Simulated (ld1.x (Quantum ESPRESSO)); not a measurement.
**Pr: generating and testing a TM potential**

Task: generate the file, and judge it by its errors in other configurations, its logarithmic derivatives, its ghosts and its cutoff.

The numbers are computed with ld1.x (Quantum ESPRESSO) 7.5 (PBE, scalar-relativistic, spin-unpolarised reference atom).

### 1 Settings

The settings as typed:

```
element                 : praseodymium (Pr, Z = 59)
type                    : norm-conserving Troullier–Martins (Kleinman–Bylander form)
frozen core             : [Xe]
valence charge          : 5
reference configuration : 4f3 5d0 6s2 6p0
partial waves           : 6s (bound): rc 2.90 bohr; 6p (bound, empty): rc 3.60 bohr; 5d (bound, empty): rc 3.55 bohr; 4f (bound): rc 1.15 bohr
local potential         : all-electron potential smoothed inside 1.25 bohr (lloc = -2)
core correction         : not asked for
```

The nodes and maxima of the atom's own shells, from an earlier all-electron run, set the scale for the radii.

All-electron outer shells of the reference configuration (PBE, scalar-relativistic, ld1.x):

```
shell  level (eV)  outermost node (bohr)  outermost maximum (bohr)
   5s      -39.03                   0.74                      1.35
   5p      -21.47                   0.79                      1.53
   6s       -3.46                   1.81                      3.85
   5d       -2.02                   0.91                      2.28
   4f       -1.25                      –                      0.69
   6p       -1.24                   2.18                      5.13
```

### 2 The generation run

Input file Pr.in:

```
 &input
   title='Pr', zed=59., rel=1, dft='PBE', iswitch=3,
   config='[Xe] 4f3 5d0 6s2 6p0',
   nld=4, rlderiv=3.90, eminld=-2.0, emaxld=5.0, deld=0.02
 /
 &inputp
   pseudotype=2, tm=.true., lloc=-2, rcloc=1.25,
   nlcc=.false.,
   file_pseudopw='Pr.UPF', file_wfcaegen='ae.wfc', file_wfcncgen='nc.wfc', file_beta='beta', file_chi='chi'
 /
4
6S  1  0   2.00   0.00  2.90  2.90  0.0
6P  2  1   0.00   0.00  3.60  3.60  0.0
5D  3  2   0.00   0.00  3.55  3.55  0.0
4F  4  3   3.00   0.00  1.15  1.15  0.0
 &test
   configts(1)='4f3 5d0 6s2 6p0'
 /
```

Started as:

```bash
$ ld1.x < Pr.in > Pr.out
```

Output in Pr.out (without the banner and most projector matrices):

```text
     Program LD1 v.7.5
     --------------------------- All-electron run ----------------------------

     Pr
     scalar relativistic calculation

     atomic number is 59.00
     dft =PBE   lsd =0 sic =0 latt =0  beta=0.20 tr2=1.0E-14
     Exchange-correlation= PBE
                           (   1   4   3   4   0   0   0)
     mesh =1255 r(mesh) =  99.23220 a.u. xmin = -7.00 dx = 0.01250
     1 Ry =  13.60569312 eV, c = 137.03599908

     n l     nl                  e(Ry)          e(Ha)          e(eV)
     1 0     1S 1( 2.00)     -3073.5350     -1536.7675    -41817.5742
     2 0     2S 1( 2.00)      -494.4535      -247.2267     -6727.3822
     2 1     2P 1( 6.00)      -442.4011      -221.2006     -6019.1736
     3 0     3S 1( 2.00)      -106.6744       -53.3372     -1451.3792
     3 1     3P 1( 6.00)       -90.1906       -45.0953     -1227.1060
     4 0     4S 1( 2.00)       -21.2035       -10.6018      -288.4886
     4 1     4P 1( 6.00)       -15.8194        -7.9097      -215.2338
     3 2     3D 1(10.00)       -67.0594       -33.5297      -912.3895
     5 0     5S 1( 2.00)        -2.8684        -1.4342       -39.0260
     5 1     5P 1( 6.00)        -1.5782        -0.7891       -21.4720
     4 2     4D 1(10.00)        -8.1219        -4.0610      -110.5042
     4 3     4F 1( 3.00)        -0.0919        -0.0459        -1.2501
     5 2     5D 1( 0.00)        -0.1487        -0.0743        -2.0230
     6 0     6S 1( 2.00)        -0.2544        -0.1272        -3.4616
     6 1     6P 1( 0.00)        -0.0915        -0.0457        -1.2446

     final scf error:  9.3E-15 reached in  35 iterations

     Etot =  -18474.668431 Ry,   -9237.334216 Ha, -251360.669225 eV

     Ekin =   19622.613744 Ry,    9811.306872 Ha,  266979.260866 eV
     Encl =  -44822.601616 Ry,  -22411.300808 Ha, -609842.562557 eV
     Eh   =    7156.830563 Ry,    3578.415282 Ha,   97373.640376 eV
     Exc  =    -431.511122 Ry,    -215.755561 Ha,   -5871.007909 eV

     normalization and overlap integrals

     s(1S/1S) =  1.000000  <r> =   0.0241  <r2> =    0.0008  r(max) =   0.0153
     s(2S/2S) =  1.000000  <r> =   0.1031  <r2> =    0.0125  r(max) =   0.0872
     s(2P/2P) =  1.000000  <r> =   0.0905  <r2> =    0.0100  r(max) =   0.0705
     s(3S/3S) =  1.000000  <r> =   0.2723  <r2> =    0.0847  r(max) =   0.2491
     s(3P/3P) =  1.000000  <r> =   0.2704  <r2> =    0.0848  r(max) =   0.2429
     s(4S/4S) =  1.000000  <r> =   0.6225  <r2> =    0.4371  r(max) =   0.5755
     s(4P/4P) =  1.000000  <r> =   0.6594  <r2> =    0.4944  r(max) =   0.6050
     s(3D/3D) =  1.000000  <r> =   0.2475  <r2> =    0.0722  r(max) =   0.2014
     s(5S/5S) =  1.000000  <r> =   1.5077  <r2> =    2.5567  r(max) =   1.3464
     s(5P/5P) =  1.000000  <r> =   1.7670  <r2> =    3.5489  r(max) =   1.5257
     s(4D/4D) =  1.000000  <r> =   0.7272  <r2> =    0.6138  r(max) =   0.6360
     s(4F/4F) =  1.000001  <r> =   1.2101  <r2> =    2.1622  r(max) =   0.6942
     s(5D/5D) =  1.000000  <r> =   3.3279  <r2> =   13.7383  r(max) =   2.2761
     s(6S/6S) =  1.000000  <r> =   4.4989  <r2> =   22.9516  r(max) =   3.8476
     s(6P/6P) =  1.000000  <r> =   6.1811  <r2> =   43.8095  r(max) =   5.1293

     ------------------------ End of All-electron run ------------------------

     --------------------- Generating NC pseudopotential ---------------------

      Generating local potential from pseudized AE potential:
      Matching radius rcloc =   1.2500
      Enforcing V''(0)=0 (lloc=-2)

      Local pseudo, rcloc= 1.249 Estimated cut-off energy=    20.23 Ry

      Wfc   6S  rcut= 2.923  Using Troullier-Martins method

      Wfc   6P  rcut= 3.570  Using Troullier-Martins method

      Wfc   5D  rcut= 3.570  Using Troullier-Martins method

      Wfc   4F  rcut= 1.159  Using Troullier-Martins method

     ------------------- End of pseudopotential generation -------------------

     [... the all-electron block is printed once more ...]


     Computing logarithmic derivative in   3.92055
     Computing logarithmic derivative in   3.92055
     Computing the partial wave expansion
     R is outside the sphere for l=    0 j= 0.00
     R is outside the sphere for l=    1 j= 0.00
     R is outside the sphere for l=    2 j= 0.00
     R is outside the sphere for l=    3 j= 0.00

     ---------------------- Testing the pseudopotential ----------------------

     Pr
     scalar relativistic calculation

     atomic number is 59.00   valence charge is  5.00
     dft =PBE   lsd =0 sic =0 latt =0  beta=0.20 tr2=1.0E-14
     mesh =1255 r(mesh) =  99.23220 xmin = -7.00 dx = 0.01250

     n l     nl             e AE (Ry)        e PS (Ry)    De AE-PS (Ry)
     4 3     4F   1( 3.00)       -0.09188       -0.09182       -0.00007
     3 2     5D   1( 0.00)       -0.14869       -0.14869       -0.00000
     1 0     6S   1( 2.00)       -0.25442       -0.25442       -0.00000
     2 1     6P   1( 0.00)       -0.09148       -0.09148       -0.00000

     eps = 3.3E-15  iter = 16

     Etot =  -18474.668431 Ry,   -9237.334216 Ha, -251360.669225 eV
     Etotps =   -10.777293 Ry,      -5.388646 Ha,    -146.632535 eV

     Ekin =      63.849473 Ry,      31.924736 Ha,     868.716330 eV
     Encl =     -51.368046 Ry,     -25.684023 Ha,    -698.897874 eV
     Ehrt =      10.959264 Ry,       5.479632 Ha,     149.108389 eV
     Ecxc =      -3.421271 Ry,      -1.710636 Ha,     -46.548766 eV
     Epseu=     -30.796712 Ry,     -15.398356 Ha,    -419.010614 eV

     ---------------------- End of pseudopotential test ----------------------
```

Run time: 4.6 s. Hardware: 1 thread of AMD EPYC 7R43, shared host. This counts the later configuration tests of the new file too.

All-electron and pseudo partial waves u(r) = r·R(r), from the program's wave files:

```
r (bohr)    5d AE   5d PS
   0.180   0.1452  0.0017
   0.360  -0.1084  0.0130
   0.540  -0.2387  0.0413
   0.720  -0.1639  0.0902
   0.900  -0.0053  0.1583
   1.080   0.1588  0.2399
   1.260   0.2977  0.3262
   1.440   0.4040  0.4077
   1.620   0.4791  0.4763
   1.800   0.5278  0.5272
   1.980   0.5557  0.5592
   2.160   0.5681  0.5740
   2.340   0.5691  0.5753
   2.520   0.5623  0.5670
   2.700   0.5501  0.5529
   2.880   0.5345  0.5357
   3.060   0.5167  0.5171
   3.240   0.4978  0.4979
   3.420   0.4784  0.4784
   3.600   0.4589  0.4589
   3.780   0.4393  0.4393
   3.960   0.4198  0.4198
   4.140   0.4005  0.4005
   4.320   0.3814  0.3814
   4.500   0.3626  0.3626
   4.680   0.3442  0.3442
```

(Part 1 of 2 ends here.)
